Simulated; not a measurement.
This script makes vertical energies of changing the electron count of C4H5Br, SMILES C=C1CC1Br with the program, Python API.

Script `run_ip.py`:
```python
"""Vertical ionisation energy and electron affinity of C4H5Br."""

import dft as az
from ase import Atoms

BASIS = "def2-SVPD"
FUNCTIONAL = "PBE"


def energy_of(molecule, charge=0, unpaired=0):
    calc = molecule.calculation().basis(gaussian=BASIS).functional(FUNCTIONAL)
    if charge:
        calc = calc.charge(charge)
    if unpaired:
        calc = calc.spin("collinear", total=unpaired)
    return calc.run().report["free_energy_ev"]

atoms = Atoms(["C", "C", "C", "C", "Br", "H", "H", "H", "H", "H"], positions=[
    (1.536, 0.317, 0.4585),
    (0.3221, 0.0262, 0.0458),
    (-0.644, -0.9862, -0.1105),
    (-0.8697, 0.5074, -0.5335),
    (-2.0049, 1.5715, 0.5592),
    (1.921, 1.3285, 0.389),
    (2.1785, -0.4452, 0.8851),
    (-0.4754, -1.7129, -0.8928),
    (-1.1205, -1.354, 0.7875),
    (-0.843, 0.7479, -1.5884),
])
molecule = az.Crystal.molecule_from_ase(atoms)

# total-energy differences at one geometry
parent = energy_of(molecule, 0, 0)
cation = energy_of(molecule, 1, 1)
print(f"E(N)   = {parent:.5f} eV")
print(f"E(N-1) = {cation:.5f} eV  (1 unpaired)")
print(f"vertical ionisation energy {cation - parent:.3f} eV")
anion = energy_of(molecule, -1, 1)
print(f"E(N+1) = {anion:.5f} eV  (1 unpaired)")
print(f"vertical electron affinity {parent - anion:.3f} eV" + ("" if anion < parent else " (unbound in this basis)"))
print(f"fundamental gap IP - EA = {cation + anion - 2 * parent:.3f} eV")
```

What does it cost to change the electron count at this fixed geometry?

At this unrelaxed geometry removing an electron costs 9.21 eV and an added one is unbound in this basis (by 0.49 eV).

The run itself:

`python run_ip.py` gives:
```text
E(N)   = -74246.33196 eV
E(N-1) = -74237.12630 eV  (1 unpaired)
vertical ionisation energy 9.206 eV
E(N+1) = -74245.83792 eV  (1 unpaired)
vertical electron affinity -0.494 eV (unbound in this basis)
fundamental gap IP - EA = 9.700 eV
```

Notes:
- Total energies depend on the basis set; only differences at equal settings carry meaning.
- The geometry is a force-field or estimated start, not a minimum of this method, and the basis set is short of its limit. All parts are taken at fixed geometry, without zero-point energy. At an unrelaxed start these energies can be a whole eV from those at the minimum, and a small affinity can change sign.
- A negative electron affinity means that the anion is unbound here; its size hangs on the basis and tends to about zero as the basis grows, and so does its part in any gap built on it.
- Hardware and time: 65 s on 1 thread of Arm Neoverse V1 (shared host), peak memory 0.54 GiB.
